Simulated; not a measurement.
# interstitial B in Si: molecular dynamics

The plan is to see whether the interstitial stays in its void or moves on. The start is relaxed first. Runs: 120 steps of 1 fs at constant energy, with velocities drawn for 3000 K; 80 steps of 1 fs at constant energy, with velocities drawn for 2100 K. The host cell (diamond) has 16 atoms; the extra atom is the last.

All numbers below are computed with an electronic-structure code (DFT PBE, plane waves, PAW, scalar-relativistic, collinear spin).

## 1. The system as given

The cell holds 17 atoms (BSi16): a = 7.679 Å, b = 7.679 Å, c = 7.679 Å, α = 60.00°, β = 60.00°, γ = 60.00°.

Its coordinates follow in the input file.

## 2. Relaxing the start

Contents of input.yaml:

```yaml
accuracy: low
crystal:
  lattice:
    - [0.0, 5.43, 5.43]
    - [5.43, 0.0, 5.43]
    - [5.43, 5.43, 0.0]
  atoms:
    - { symbol: Si, position: [0.0, 0.0, 0.0] }
    - { symbol: Si, position: [0.125, 0.125, 0.125] }
    - { symbol: Si, position: [0.0, 0.0, 0.5] }
    - { symbol: Si, position: [0.125, 0.125, 0.625] }
    - { symbol: Si, position: [0.0, 0.5, 0.0] }
    - { symbol: Si, position: [0.125, 0.625, 0.125] }
    - { symbol: Si, position: [0.0, 0.5, 0.5] }
    - { symbol: Si, position: [0.125, 0.625, 0.625] }
    - { symbol: Si, position: [0.5, 0.0, 0.0] }
    - { symbol: Si, position: [0.625, 0.125, 0.125] }
    - { symbol: Si, position: [0.5, 0.0, 0.5] }
    - { symbol: Si, position: [0.625, 0.125, 0.625] }
    - { symbol: Si, position: [0.5, 0.5, 0.0] }
    - { symbol: Si, position: [0.625, 0.625, 0.125] }
    - { symbol: Si, position: [0.5, 0.5, 0.5] }
    - { symbol: Si, position: [0.625, 0.625, 0.625] }
    - { symbol: B, position: [0.2584515, 0.2403736, 0.2390219], spin: 1.0 }
magnetization:
  spin_polarized: true
basis:
  ecutwfc: 420.0
kpoints:
  mp_grid: { grid: [2, 2, 2] }
hamiltonian:
  xc: pbe
  pseudopotentials: { kind: paw, paw: { folder: soft_1 } }
scf:
  occupations: { method: fermi_dirac, width: 0.05 }
  lower_state_search: "off"
relax:
  f_tol: 0.08
  max_steps: 25
  adjacent_minimum: "off"
```

Started as:

```
$ dft run input.yaml --threads 1 --pin off --max-ram 3072MiB --backend cpu --events-out ev --progress --plain --runs-dir out
```

The log of the run, cut to the lines that bear on the results:

```text
Warning: RAYON_NUM_THREADS=1 ignored (pool sized by the plan → 1); use --threads N
[...]
Pseudopotentials: kind: paw
Pseudopotential: Si, paw, valence charge 4, recommended cutoff 420 eV (normal), <dir>
Pseudopotential: B, paw, valence charge 3, recommended cutoff 420 eV (normal), <dir>
Functional definition: PBE
[...]
Crystal: 17 atoms, lattice volume = 320.206 Å³
Basis set: ecut = 420 eV, 6231 PW (Γ), exchange–correlation on 108×108×108 points (8 copies of the dense FFT grid, shifted against one another)
Bands: 51, of which v1, the nominal top of the filled ones, is band 34 counted from 1 (33 counted from 0)
Symmetry: 1 space group operations
Space group: P1 (ITA 1), of the structure as read, at distance tolerance 6.8e-5 Å
Magnetic group: BNS 1.1 (UNI 1), of the structure as read, at distance tolerance 6.8e-5 Å
k-points: 8
[...]
spin-set hold released at iteration 8 (site moments contracting): the magnetisation degrees of freedom join the quasi-Newton model from the next iteration; the mixer history was flushed
[...]
WARN: the starting moments were not kept: the SCF closed with an absolute magnetisation of 5.1e-4 μB, where they sum to 1 μB in size (1 site). That is at most 0.1 of that sum. Measured as dr2_m measures the in/out step, that magnetisation stands 9.6e-9 eV from none, at or under the [...]
relax step   1: F+E_penalty+E_count = -10323.94577228 eV  Δ(F+E_penalty+E_count) = +0.000e0 eV  max|allowed force component| = 3.707e-1 eV/Å  Δτ_max = 0.0000 Å  (13 SCF iters, dr2 threshold 1.00e-4 eV, accepted)
[...]
relax step   2: F+E_penalty+E_count = -10323.99966767 eV  Δ(F+E_penalty+E_count) = -5.390e-2 eV  max|allowed force component| = 1.676e-1 eV/Å  Δτ_max = 0.0346 Å  (5 SCF iters, dr2 threshold 8.59e-6 eV, accepted)
[...]
spin=Collinear: Resta preconditioning applied to the charge; magnetization (m = ρ↑ − ρ↓) channel mixes plain (no charge-response kernel on spin).
```

## 3. The output, continued: start relaxed

Output, continued:

```text
the starting moments were not kept: the SCF closed with an absolute magnetisation of 1.5e-5 μB, where they sum to 1 μB in size (1 site). That is at most 0.1 of that sum. Measured as dr2_m measures the in/out step, that magnetisation stands 9.4e-12 eV from none, at or under the dr2_threshold of 1.0e-7 eV: it is no larger than a step whose dr2_m would equal this threshold.
relax step   3: F+E_penalty+E_count = -10324.01733334 eV  Δ(F+E_penalty+E_count) = -1.767e-2 eV  max|allowed force component| = 5.411e-2 eV/Å  Δτ_max = 0.0383 Å  (8 SCF iters, accepted)
preconditioner: auto → Kerker (q_TF=auto, 2.102 Å⁻¹)  [metal: Δε(μ)=0.109 eV  Ē_g=7.954 eV  σ=0.050 eV  W_gap=0.48  n_scr=58 (ndim 8)  ℏωp=17.0 eV  f_vac=0.000  D(μ)=2.84/eV (n_scr^D=14)]
spin=Collinear: Kerker preconditioning applied to the charge; magnetization (m = ρ↑ − ρ↓) channel mixes plain (no charge-response kernel on spin).
the starting moments were not kept: the SCF closed with an absolute magnetisation of 1.6e-5 μB, where they sum to 1 μB in size (1 site). That is at most 0.1 of that sum. Measured as dr2_m measures the in/out step, that magnetisation stands 1.8e-11 eV from none, at or under the dr2_threshold of 1.0e-7 eV: it is no larger than a step whose dr2_m would equal this threshold.
relax step   4: F+E_penalty+E_count = -10324.01942945 eV  Δ(F+E_penalty+E_count) = -2.096e-3 eV  max|allowed force component| = 9.555e-2 eV/Å  Δτ_max = 0.0150 Å  (7 SCF iters, accepted)
preconditioner: auto → Kerker (q_TF=auto, 2.102 Å⁻¹)  [metal: Δε(μ)=0.014 eV  Ē_g=7.957 eV  σ=0.050 eV  W_gap=0.07  n_scr=58 (ndim 8)  ℏωp=17.0 eV  f_vac=0.000  D(μ)=3.44/eV (n_scr^D=14)]
spin=Collinear: Kerker preconditioning applied to the charge; magnetization (m = ρ↑ − ρ↓) channel mixes plain (no charge-response kernel on spin).
the starting moments were not kept: the SCF closed with an absolute magnetisation of 1.6e-5 μB, where they sum to 1 μB in size (1 site). That is at most 0.1 of that sum. Measured as dr2_m measures the in/out step, that magnetisation stands 1.3e-11 eV from none, at or under the dr2_threshold of 1.0e-7 eV: it is no larger than a step whose dr2_m would equal this threshold.
relax step   5: F+E_penalty+E_count = -10324.03433800 eV  Δ(F+E_penalty+E_count) = -1.491e-2 eV  max|allowed force component| = 2.159e-1 eV/Å  Δτ_max = 0.1024 Å  (10 SCF iters, accepted)
preconditioner: auto → Kerker (q_TF=auto, 2.102 Å⁻¹)  [metal: Δε(μ)=0.009 eV  Ē_g=7.964 eV  σ=0.050 eV  W_gap=0.04  n_scr=58 (ndim 8)  ℏωp=17.0 eV  f_vac=0.000  D(μ)=3.37/eV (n_scr^D=14)]
spin=Collinear: Kerker preconditioning applied to the charge; magnetization (m = ρ↑ − ρ↓) channel mixes plain (no charge-response kernel on spin).
the starting moments were not kept: the SCF closed with an absolute magnetisation of 4.9e-4 μB, where they sum to 1 μB in size (1 site). That is at most 0.1 of that sum. Measured as dr2_m measures the in/out step, that magnetisation stands 1.1e-8 eV from none, at or under the dr2_threshold of 4.7e-5 eV: it is no larger than a step whose dr2_m would equal this threshold.
relax step   6: F+E_penalty+E_count = -10324.05159370 eV  Δ(F+E_penalty+E_count) = -1.726e-2 eV  max|allowed force component| = 3.884e-1 eV/Å  Δτ_max = 0.1488 Å  (7 SCF iters, dr2 threshold 4.66e-5 eV, accepted)
preconditioner: auto → Resta (q_TF=auto, 2.102 Å⁻¹)  ε∞=5.5  [insulator: Δε(μ)=0.275 eV  Ē_g=7.969 eV  σ=0.050 eV  W_gap=0.55  n_scr=58 (ndim 8)  ℏωp=17.0 eV  f_vac=0.000  D(μ)=3.68/eV (n_scr^D=14)  ε∞_Penn≈5.5]
spin=Collinear: Resta preconditioning applied to the charge; magnetization (m = ρ↑ − ρ↓) channel mixes plain (no charge-response kernel on spin).
the starting moments were not kept: the SCF closed with an absolute magnetisation of 7.5e-4 μB, where they sum to 1 μB in size (1 site). That is at most 0.1 of that sum. Measured as dr2_m measures the in/out step, that magnetisation stands 4.9e-8 eV from none, at or under the dr2_threshold of 1.0e-4 eV: it is no larger than a step whose dr2_m would equal this threshold.
relax step   7: F+E_penalty+E_count = -10324.07087671 eV  Δ(F+E_penalty+E_count) = -1.928e-2 eV  max|allowed force component| = 1.503e-1 eV/Å  Δτ_max = 0.0277 Å  (5 SCF iters, dr2 threshold 1.00e-4 eV, accepted)
preconditioner: auto → Resta (q_TF=auto, 2.102 Å⁻¹)  ε∞=5.5  [insulator: Δε(μ)=0.294 eV  Ē_g=7.977 eV  σ=0.050 eV  W_gap=0.61  n_scr=58 (ndim 8)  ℏωp=17.0 eV  f_vac=0.000  D(μ)=3.66/eV (n_scr^D=14)  ε∞_Penn≈5.5]
spin=Collinear: Resta preconditioning applied to the charge; magnetization (m = ρ↑ − ρ↓) channel mixes plain (no charge-response kernel on spin).
the starting moments were not kept: the SCF closed with an absolute magnetisation of 2.6e-5 μB, where they sum to 1 μB in size (1 site). That is at most 0.1 of that sum. Measured as dr2_m measures the in/out step, that magnetisation stands 2.0e-11 eV from none, at or under the dr2_threshold of 1.0e-7 eV: it is no larger than a step whose dr2_m would equal this threshold.
relax step   8: F+E_penalty+E_count = -10324.08393162 eV  Δ(F+E_penalty+E_count) = -1.305e-2 eV  max|allowed force component| = 1.068e-1 eV/Å  Δτ_max = 0.0914 Å  (9 SCF iters, accepted)
preconditioner: auto → Resta (q_TF=auto, 2.102 Å⁻¹)  ε∞=5.5  [insulator: Δε(μ)=0.211 eV  Ē_g=7.987 eV  σ=0.050 eV  W_gap=0.62  n_scr=58 (ndim 8)  ℏωp=17.0 eV  f_vac=0.000  D(μ)=4.02/eV (n_scr^D=14)  ε∞_Penn≈5.5]
spin=Collinear: Resta preconditioning applied to the charge; magnetization (m = ρ↑ − ρ↓) channel mixes plain (no charge-response kernel on spin).
the starting moments were not kept: the SCF closed with an absolute magnetisation of 7.3e-6 μB, where they sum to 1 μB in size (1 site). That is at most 0.1 of that sum. Measured as dr2_m measures the in/out step, that magnetisation stands 2.2e-12 eV from none, at or under the dr2_threshold of 1.0e-7 eV: it is no larger than a step whose dr2_m would equal this threshold.
relax step   9: F+E_penalty+E_count = -10324.08002738 eV  Δ(F+E_penalty+E_count) = +3.904e-3 eV  max|allowed force component| = 1.817e-1 eV/Å  Δτ_max = 0.1965 Å  (11 SCF iters, rejected (line search))
preconditioner: auto → Kerker (q_TF=auto, 2.102 Å⁻¹)  [metal: Δε(μ)=0.158 eV  Ē_g=7.983 eV  σ=0.050 eV  W_gap=0.47  n_scr=58 (ndim 8)  ℏωp=17.0 eV  f_vac=0.000  D(μ)=3.57/eV (n_scr^D=14)]
spin=Collinear: Kerker preconditioning applied to the charge; magnetization (m = ρ↑ − ρ↓) channel mixes plain (no charge-response kernel on spin).
the starting moments were not kept: the SCF closed with an absolute magnetisation of 7.3e-6 μB, where they sum to 1 μB in size (1 site). That is at most 0.1 of that sum. Measured as dr2_m measures the in/out step, that magnetisation stands 2.3e-12 eV from none, at or under the dr2_threshold of 1.0e-7 eV: it is no larger than a step whose dr2_m would equal this threshold.
relax step  10: F+E_penalty+E_count = -10324.09047825 eV  Δ(F+E_penalty+E_count) = -6.547e-3 eV  max|allowed force component| = 3.442e-2 eV/Å  Δτ_max = 0.0954 Å  (9 SCF iters, accepted)
Magnetization: 0.0000 μB (33.5000 up, 33.5000 down)
Absolute magnetization: 0.0000 μB (∫|ρ↑−ρ↓|, with the PAW one-centre terms)
Spin contamination: 0.0000 ħ² per cell (⟨S²⟩ above its minimum at these occupations)
Per-site moments (μB) at R_I (Å): [(7.351945185080255e-8, 0.9750659125643387), (3.585757955490755e-8, 0.8536608305656562), (-1.7448909055601328e-8, 0.962346021128877), (3.6721321949000323e-8, 0.962346021128877), (-2.7051028847236315e-9, 0.9624455067822384), (-1.63985291923486e-8, 0.9624455067822384), (-8.49707922356655e-10, 0.963574348286983), (1.2629406335981708e-9, 0.9646517201922671), (8.606504358021012e-8, 0.8821605579307379), (4.5974992984923774e-8, 0.8567100135810922), (-1.0587851682574718e-8, 0.9624127627332162), (1.3584374477077018e-7, 0.9588704318459966), (-1.0857333654226564e-8, 0.9624651140447562), (-4.671894383239753e-8, 0.9587199538150664), (-2.7493427826576526e-8, 0.9674479498691637), (1.5206302626381813e-10, 0.964820099904095), (2.0500519067979262e-7, 0.8536608305656562)]
Free energy (F): -10324.090478 eV
[...]
Harris-Foulkes:  -10324.090478 eV  (|F-HF|=5.46e-11)
Internal energy: -10324.062540 eV  (E = F + TS)
E sigma→0 (E₀):  -10324.076509 eV
Entropy (-TS):   -0.027938 eV (-1.643 meV/atom)
Fermi energy:    6.865112 eV
--- Per-component energies (eV) ---
  E_band       = 95.214623
  E_kinetic    = 701.272302
  E_local      = -428.384358  (includes V_loc(G=0)·N_el)
  E_nonlocal   = 375.034876
  E_hartree    = 139.149612
  E_xc         = -936.064839
  E_vxc        = -802.639569  (∫ρ·V_xc dr)
  E_paw        = -8263.622416  (= ΣΔE_a)
  E_vpaw       = -28.368486  (= ΣTr[D̂ρ^β])
  E_aug_tail   = 0.000604  (compensation charges beyond the density's cutoff)
  E_ewald      = -1911.448321
  E_smearing   = -0.027938  (= −TS)
  E_closure    = 0.000000  (closes the sum)
  Σ components = -10324.090478   (vs F -10324.090478, Δ=0.00e0)
--- Forces (eV/Å), atoms counted from 1 ---
  atom   1  Si    -0.01229522    -0.00861730     0.00244329
  atom   2  Si    -0.01624104    -0.01243270    -0.01921130
  atom   3  Si    -0.00700511    -0.00437532     0.00410385
  atom   4  Si     0.01017505     0.00241895     0.00627223
  atom   5  Si    -0.01163107     0.00974519     0.00891017
  atom   6  Si     0.01138221     0.00724053    -0.00017167
  atom   7  Si    -0.01359307    -0.00185018    -0.00191076
  atom   8  Si     0.00238108    -0.00332458    -0.00285158
  atom   9  Si     0.00383550     0.00056287     0.01245690
  atom  10  Si     0.00827259    -0.02043393    -0.02944926
  atom  11  Si    -0.01341909    -0.00772986     0.00908574
  atom  12  Si    -0.00021519    -0.00142899    -0.00413454
  atom  13  Si    -0.01774863    -0.00424425    -0.01267752
  atom  14  Si     0.00862101     0.00067802    -0.00542085
  atom  15  Si     0.02244369     0.00578510    -0.00245326
  atom  16  Si     0.00751822     0.00358386     0.00521645
  atom  17  B      0.01751987     0.03442242     0.02979195
  max |Σ_I F_I| component: 8.03e-7 eV/Å
--- Relaxed structure (10 steps of the walk, 9 accepted, 0 SCFs on fresh bases) ---
  F+E_penalty+E_count = -10324.09047825 eV   max|allowed force component| = 3.442e-2 eV/Å
  atoms:
    - { symbol: Si, position: [0.006439632235918673, -0.00658195696807285, -0.00548101178976972] }
    - { symbol: Si, position: [0.11175370575555692, 0.1329138051592485, 0.13295982189474903] }
    - { symbol: Si, position: [-0.006326823030286895, 0.0014367068972467012, 0.5066353488177039] }
    - { symbol: Si, position: [0.12603559372337658, 0.1298376862525229, 0.6176946213150694] }
    - { symbol: Si, position: [-0.0064873668413522045, 0.5065260086481385, 0.001313375782929005] }
    - { symbol: Si, position: [0.12645935223678928, 0.6164440994853869, 0.13026325131207572] }
    - { symbol: Si, position: [-0.0026836205740762564, 0.5022793831129365, 0.5026695626578391] }
    - { symbol: Si, position: [0.11887773709452959, 0.628468883384621, 0.6283489525663108] }
    - { symbol: Si, position: [0.5026784933678795, -0.0024400928704942926, -0.0029182198128177017] }
    - { symbol: Si, position: [0.623282037157378, 0.13260099907147568, 0.13256145523749024] }
    - { symbol: Si, position: [0.4978931341004087, 0.0015066930848290638, 0.5063960756262917] }
    - { symbol: Si, position: [0.6199578391290714, 0.1330568618104978, 0.6265623691307125] }
    - { symbol: Si, position: [0.49828956556695503, 0.506342144852034, 0.0013461281907093392] }
    - { symbol: Si, position: [0.6199295150624561, 0.6270995695014642, 0.13258267391538237] }
    - { symbol: Si, position: [0.4928913967569754, 0.5071070902045693, 0.5066038502333314] }
    - { symbol: Si, position: [0.6238491202861854, 0.6284603265401255, 0.6283155160613336] }
    - { symbol: B, position: [0.30561218797223566, 0.19531539183347127, 0.1931681288606596] }
```

Wall time 2.8 min (1 thread of Arm Neoverse V2, shared host); peak memory 0.66 GiB.

Relaxation path:

```tsv
step	energy from step 1 (eV/cell)	largest force component (eV/Å)
1	0.0000	0.3707
2	-0.0539	0.1676
3	-0.0716	0.0541
4	-0.0737	0.0955
5	-0.0886	0.2159
6	-0.1058	0.3884
7	-0.1251	0.1503
8	-0.1382	0.1068
9x	-0.1343	0.1817
10	-0.1447	0.0344
```

Step 1 is the start. 1 step was tried and not accepted (marked x).

The atom that moved most is B17, by 0.49 Å.

## 4. Run 1

120 steps of 1 fs at constant energy, with velocities drawn for 3000 K, from the relaxed start.

Contents of input.yaml:

```yaml
accuracy: low
crystal:
  lattice:
    - [0.0, 5.43, 5.43]
    - [5.43, 0.0, 5.43]
    - [5.43, 5.43, 0.0]
  atoms:
    - { symbol: Si, position: [0.00643963, -0.00658196, -0.00548101] }
    - { symbol: Si, position: [0.11175371, 0.13291381, 0.13295982] }
    - { symbol: Si, position: [-0.00632682, 0.00143671, 0.50663535] }
    - { symbol: Si, position: [0.12603559, 0.12983769, 0.61769462] }
    - { symbol: Si, position: [-0.00648737, 0.50652601, 0.00131338] }
    - { symbol: Si, position: [0.12645935, 0.6164441, 0.13026325] }
    - { symbol: Si, position: [-0.00268362, 0.50227938, 0.50266956] }
    - { symbol: Si, position: [0.11887774, 0.62846888, 0.62834895] }
    - { symbol: Si, position: [0.50267849, -0.00244009, -0.00291822] }
    - { symbol: Si, position: [0.62328204, 0.132601, 0.13256146] }
    - { symbol: Si, position: [0.49789313, 0.00150669, 0.50639608] }
    - { symbol: Si, position: [0.61995784, 0.13305686, 0.62656237] }
    - { symbol: Si, position: [0.49828957, 0.50634214, 0.00134613] }
    - { symbol: Si, position: [0.61992952, 0.62709957, 0.13258267] }
    - { symbol: Si, position: [0.4928914, 0.50710709, 0.50660385] }
    - { symbol: Si, position: [0.62384912, 0.62846033, 0.62831552] }
    - { symbol: B, position: [0.30561219, 0.19531539, 0.19316813] }
magnetization:
  spin_polarized: true
basis:
  ecutwfc: 420.0
kpoints:
  mp_grid: { grid: [2, 2, 2] }
hamiltonian:
  xc: pbe
  pseudopotentials: { kind: paw, paw: { folder: soft_1 } }
scf:
  occupations: { method: fermi_dirac, width: 0.05 }
  lower_state_search: "off"
md:
  timestep: 1
  n_steps: 120
  ensemble: nve
  temperature: 3000.0
  initial_velocities: maxwell_boltzmann
  seed: 890469
```

Started as:

```
$ dft run input.yaml --threads 1 --pin off --max-ram 3072MiB --backend cpu --events-out ev --progress --plain --runs-dir out
```

The log of the run, cut to the lines that bear on the results:

```text
Warning: md: disabling space-group detection — thermal motion breaks the input geometry's symmetry, so no spatial operation reduces the k-mesh or symmetrises the density; time reversal is kept, so that k and −k are solved as one point where they differ and the mesh holds both, and exact [...]
Warning: RAYON_NUM_THREADS=1 ignored (pool sized by the plan → 1); use --threads N
[...]
[... 4 set-up lines as earlier in the session ...]
[...]
md step     4: t =     4.00 fs  T =  2827.1 K  F+E_penalty+E_count = -10323.73173075 eV  E_kin = 5.846842 eV  conserved = -10317.88488845 eV  (7 SCF iters)
[...]
md step     6: t =     6.00 fs  T =  2637.2 K  F+E_penalty+E_count = -10323.33818416 eV  E_kin = 5.454240 eV  conserved = -10317.88394444 eV  (7 SCF iters)
[...]
md step     8: t =     8.00 fs  T =  2411.4 K  F+E_penalty+E_count = -10322.87006652 eV  E_kin = 4.987160 eV  conserved = -10317.88290631 eV  (7 SCF iters)
md step     9: t =     9.00 fs  T =  2294.1 K  F+E_penalty+E_count = -10322.62694745 eV  E_kin = 4.744534 eV  conserved = -10317.88241367 eV  (7 SCF iters)
```

## 5. More of the same log: dynamics from the start

The log, continued, cut to the lines that bear on the results:

```text
md step    10: t =    10.00 fs  T =  2178.6 K  F+E_penalty+E_count = -10322.38767283 eV  E_kin = 4.505691 eV  conserved = -10317.88198209 eV  (7 SCF iters)
[...]
md step    26: t =    26.00 fs  T =  1570.2 K  F+E_penalty+E_count = -10321.12999084 eV  E_kin = 3.247458 eV  conserved = -10317.88253259 eV  (6 SCF iters)
[...]
  atom   4  Si     0.30624246    -0.03823649    -0.52469876
  atom   5  Si    -2.14204852    -1.04839533    -1.29188771
  atom   6  Si     2.66224482     1.37239458     2.66467114
  atom   7  Si     1.50103204     0.32919329     0.02881474
  atom   8  Si    -1.46167089     0.50374135    -0.98103427
[...]
--- MD trajectory: 120 steps, t = 0.0 → 120.0 fs ---
  final state: T = 1470.3 K   F+E_penalty+E_count = -10320.92357619 eV   E_kin = 3.040774 eV
  conserved energy: peak-to-peak 4.905e-3 eV (2.885e-4 eV/atom) over 120.0 fs
```

Run time: 13 min. Hardware: 1 thread of Arm Neoverse V2, shared host; peak memory 0.62 GiB.

## 6. Frames and traces

The trajectory, every 7 steps (energies from step 0); msd is the mean square displacement from the start, the centre of mass held:

```tsv
time (fs)	T (K)	potential energy change (meV/atom)	total energy change (meV/atom)	msd B (Å²)	msd Si (Å²)
0.0	3000	0.0	0.00	0.000	0.000
7.0	2527	57.7	0.15	0.054	0.011
14.0	1790	147.5	0.29	0.214	0.037
21.0	1536	178.3	0.23	0.528	0.067
28.0	1608	169.6	0.21	1.021	0.093
35.0	1807	145.3	0.17	1.615	0.118
42.0	1883	136.1	0.15	2.290	0.144
49.0	1691	159.4	0.19	3.067	0.175
56.0	1396	195.4	0.23	3.895	0.208
63.0	1163	223.6	0.18	4.791	0.240
70.0	852	261.5	0.23	5.731	0.269
77.0	809	266.8	0.25	6.383	0.290
84.0	1106	230.6	0.13	6.617	0.305
91.0	1117	229.2	0.17	6.694	0.318
98.0	957	248.8	0.24	6.713	0.330
105.0	1029	240.0	0.24	6.690	0.339
112.0	1312	205.5	0.16	6.742	0.344
119.0	1459	187.6	0.18	7.095	0.346
120.0	1470	186.3	0.19	7.183	0.346
```

time (fs), T (K) and a bar:
```
      0.0       3000 ##############################
      5.0       2738 ##########################
     10.0       2179 ###################
     16.0       1663 ############
     21.0       1536 ##########
     26.0       1570 ###########
     31.0       1687 ############
     37.0       1852 ###############
     42.0       1883 ###############
     47.0       1769 ##############
     52.0       1560 ###########
     57.0       1360 ########
     63.0       1163 #####
     68.0        946 ##
     73.0        761 
     78.0        849 #
     83.0       1073 ####
     89.0       1148 #####
     94.0       1044 ####
     99.0        946 ##
    104.0        998 ###
    110.0       1234 ######
    115.0       1398 #########
    120.0       1470 ##########
```

Pair distribution over the second half of the run:

```tsv
r (Å)	g Si–Si	g Si–B
0.68	0.00	0.00
0.84	0.00	0.00
1.00	0.00	0.00
1.16	0.00	0.00
1.32	0.00	0.00
1.48	0.00	0.00
1.64	0.00	0.00
1.80	0.00	0.56
1.96	0.00	2.91
2.12	0.38	2.34
2.28	2.33	1.51
2.44	3.04	1.59
2.60	1.05	1.46
2.76	0.33	1.17
2.92	0.17	0.39
3.08	0.38	1.02
```

First peaks of g(r) (not always the tallest), and, where a minimum follows, the mean number of second-named atoms round a first-named one up to the next minimum:

```tsv
pair	peak (Å)	height	minimum (Å)	neighbours
Si–Si	2.36	3.2	-	-
Si–B	2.04	3.0	-	-
```

(Continued in part 2 of 2.)
